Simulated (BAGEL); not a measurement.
# UHF/def2-TZVP (density fitting with tzvpp-jkfit) run of doublet CH2BNO−

Wanted: a geometry optimisation of doublet CH2BNO−. 

The calculation is run with BAGEL 1.2.2.

### Step 1. The structure to begin with

CH2BNO− has 6 atoms, charge -1, and is taken as a doublet. SMILES of the parent species: `[H]B([H])N=C=O`. Geometry: relaxed at GFN2-xTB. This is one conformer, not always the lowest. That shape belongs to the parent species and isn't relaxed for this state. The run starts from this shape.

Bond lengths: B1–N4 1.385 Å, N4–C5 1.187 Å, C5–O6 1.156 Å, B1–H2 1.170 Å, B1–H3 1.170 Å. Angles: B1–N4–C5 177.1°, N4–C5–O6 179.4°, H2–B1–N4 118.5°, H3–B1–N4 118.2°, H2–B1–H3 123.3°.

### Step 2. A structure relaxation at UHF/def2-TZVP (density fitting with tzvpp-jkfit)

File input.json:

```json
{ "bagel": [

{
  "title": "molecule",
  "basis": "def2-tzvp.json",
  "df_basis": "tzvpp-jkfit",
  "angstrom": true,
  "geometry": [
    { "atom": "B", "xyz": [       0.548890,       0.947870,       0.000480 ] },
    { "atom": "H", "xyz": [       1.716300,       0.899820,       0.062110 ] },
    { "atom": "H", "xyz": [      -0.051350,       1.951300,      -0.035600 ] },
    { "atom": "N", "xyz": [      -0.160020,      -0.241430,      -0.031680 ] },
    { "atom": "C", "xyz": [      -0.739440,      -1.277440,      -0.009790 ] },
    { "atom": "O", "xyz": [      -1.314390,      -2.280120,       0.014470 ] }
  ]
},

{
  "title": "optimize",
  "maxiter": 40,
  "method": [
    { "title": "uhf", "charge": -1, "nopen": 1 }
  ]
}

]}
```

The basis set def2-TZVP is read from a file made from the Basis Set Exchange's data (not shown).

Started as:

```console
$ BAGEL_NUM_THREADS=1 BAGEL input.json > input.out
```

Standard output:

```text
* using 1 threads per process

  ===============================================================
  ===============================================================

  *** Geometry ***

  { "atom" : "B", "xyz" : [      1.037252,      1.791215,      0.000907 ] },
  { "atom" : "H", "xyz" : [      3.243337,      1.700413,      0.117371 ] },
  { "atom" : "H", "xyz" : [     -0.097037,      3.687423,     -0.067274 ] },
  { "atom" : "N", "xyz" : [     -0.302394,     -0.456237,     -0.059867 ] },
  { "atom" : "C", "xyz" : [     -1.397339,     -2.414012,     -0.018500 ] },
  { "atom" : "O", "xyz" : [     -2.483837,     -4.308802,      0.027344 ] },

  Number of auxiliary basis functions:      340

  Since a DF basis is specified, we compute 2- and 3-index integrals:
    o Being stored without compression. Storage requirement is 0.050 GB

  Number of basis functions:      136
  Number of electrons      :       28

    * METHOD: MOLECULE                             0.18

    o Connectivitiy analysis
       bond:       0     1     bond length    2.2110 bohr
       bond:       0     2     bond length    2.2106 bohr
       bond:       0     3     bond length    2.6171 bohr
       bond:       3     4     bond length    2.2435 bohr
       bond:       4     5     bond length    2.1847 bohr
      Nonredundant internal coordinate generated (dim = 12)
    * Use approximate Hessian for optimization

  *** Open-shell HF ***

  === Nuclear Repulsion ===
    90.5681821425

      * DIIS with orbital gradients will be used.

  === UHF iteration (def2-tzvp.json) ===
      0       -192.86138685          0.03741299           0.11
      1       -193.02497204          0.02352915           0.11
      2       -193.07046792          0.01478509           0.12
      3       -193.09927700          0.00161175           0.11
      4       -193.10044456          0.00088094           0.12
      5       -193.10097408          0.00035462           0.12
      6       -193.10111712          0.00017046           0.11
      7       -193.10118033          0.00009952           0.11
      8       -193.10120761          0.00003287           0.12
      9       -193.10121350          0.00001736           0.12
     10       -193.10121603          0.00000887           0.12
     11       -193.10121745          0.00000261           0.11
     12       -193.10121787          0.00000162           0.12
     13       -193.10121810          0.00000076           0.12
     14       -193.10121827          0.00000092           0.12
     15       -193.10121832          0.00000086           0.12
     16       -193.10121839          0.00000080           0.12
     17       -193.10121854          0.00000046           0.12
     18       -193.10121856          0.00000022           0.12
     19       -193.10121856          0.00000013           0.12
     20       -193.10121856          0.00000006           0.12
     21       -193.10121856          0.00000003           0.12
     22       -193.10121856          0.00000002           0.12
     23       -193.10121856          0.00000001           0.12
    * SCF iteration converged.

    * S^2 (UHF) is 0.7881

    * Permanent dipole moment:
           (    0.896009,     1.549643,     0.012809) a.u.

  * Gradient computed with                              1.60

  === Convergence status ===

                         Maximum     Tolerance   Converged?
  * Gradient            0.109996      0.000300           No
  * Displacement        0.173425      0.001200           No
  * Energy change    -193.101219      0.000001           No

  *** Geometry optimization started ***
     iter         energy               grad rms       time

      1       -193.10121856          0.04387195        4.57
      2       -193.10794989          0.01381857        4.82
      3       -192.93145755          0.07191358       14.38
      4       -193.10374422          0.02777225        4.91
      5       -193.02543815          0.06144021        6.82
      6       -193.10925329          0.00841778        4.96
      7       -192.99882833          0.05237123        7.59
      8       -193.11089484          0.00560641        4.78
      9       -193.11157367          0.00548222        4.27
     10       -193.11202706          0.00248948        4.13
     11       -193.02511629          0.06334611        5.99
     12       -193.03029355          0.11147604        4.53
     13       -193.09283271          0.03500551        4.44
     14       -193.09178450          0.03682555        4.71
     15       -193.10282152          0.02253650        4.80
     16       -193.10730089          0.01123612        4.43
     17       -193.10768851          0.01038364        3.94
     18       -193.09558727          0.03199517        4.30
     19       -193.10882481          0.00851864        4.41
     20       -193.11003956          0.00436324        4.28
     21       -193.11084748          0.00208464        4.05
     22       -193.11123719          0.00232324        3.79
     23       -193.10991958          0.01645153        4.52
     24       -193.11218991          0.00269617        4.25
     25       -193.11235209          0.00293487        4.16
     26       -193.11086080          0.00860440        4.30
     27       -193.11256718          0.00166503        4.15
     28       -193.11262100          0.00171783        3.93
     29       -193.11271715          0.00178042        3.80
     30       -193.11338217          0.00363470        4.29
     31       -193.11358481          0.00210537        3.90
     32       -193.11383526          0.00244968        4.29
     33       -193.11384625          0.00187518        3.92
     34       -193.11390132          0.00049959        3.78
     35       -193.11391070          0.00054303        3.62
     36       -193.11392120          0.00015170        3.68
     37       -193.11392268          0.00010139        3.42
     38       -193.11392331          0.00006549        3.31

  *** Geometry ***

  { "atom" : "B", "xyz" : [      1.123730,      1.940121,      0.001385 ] },
  { "atom" : "H", "xyz" : [      3.394262,      1.724348,      0.124530 ] },
  { "atom" : "H", "xyz" : [      0.105012,      3.632019,      1.148863 ] },
  { "atom" : "N", "xyz" : [     -0.300774,     -0.542510,      0.048579 ] },
  { "atom" : "C", "xyz" : [     -1.418454,     -2.407812,     -0.067768 ] },
  { "atom" : "O", "xyz" : [     -2.567589,     -4.327096,     -0.183805 ] },

    * METHOD: OPTIMIZE                           178.22

  ===============================================================
```

Wall time 3 min (1 thread of Intel Xeon Platinum 8488C (Sapphire Rapids), shared host); peak memory 0.26 GiB.

The path in brief:

```csv
step,energy from the first frame kept (eV),largest force (eV/Å)
0,0.0000,6.5069
2,4.6194,11.1950
4,2.0621,9.4066
6,2.7862,8.4382
8,-0.2818,0.9116
10,2.0708,9.5420
12,0.2282,5.7532
14,-0.0436,3.4325
16,-0.1761,1.5714
18,-0.2070,1.3291
20,-0.2620,0.2696
22,-0.2368,2.6960
24,-0.3030,0.4631
26,-0.3088,0.2798
28,-0.3129,0.2848
30,-0.3365,0.2679
32,-0.3436,0.2934
34,-0.3454,0.0738
36,-0.3457,0.0142
37,-0.3457,0.0102
```

After the run. Bond lengths: B1–N4 1.515 Å, N4–C5 1.152 Å, C5–O6 1.185 Å, B1–H2 1.209 Å, B1–H3 1.209 Å. Angles: B1–N4–C5 175.8°, N4–C5–O6 179.9°, H2–B1–N4 114.3°, H3–B1–N4 114.3°, H2–B1–H3 119.1°.

### Step 3. What came out

At UHF/def2-TZVP (density fitting with tzvpp-jkfit):

```
               quantity          value
total energy at the end  -193.11392 Eh
```

What this shows: At the final geometry: Bond lengths: B1–N4 1.515 Å, N4–C5 1.152 Å, C5–O6 1.185 Å, B1–H2 1.209 Å, B1–H3 1.209 Å. Angles: B1–N4–C5 175.8°, N4–C5–O6 179.9°, H2–B1–N4 114.3°, H3–B1–N4 114.3°, H2–B1–H3 119.1°. The optimisation took 38 steps and changed the energy by -0.346 eV.
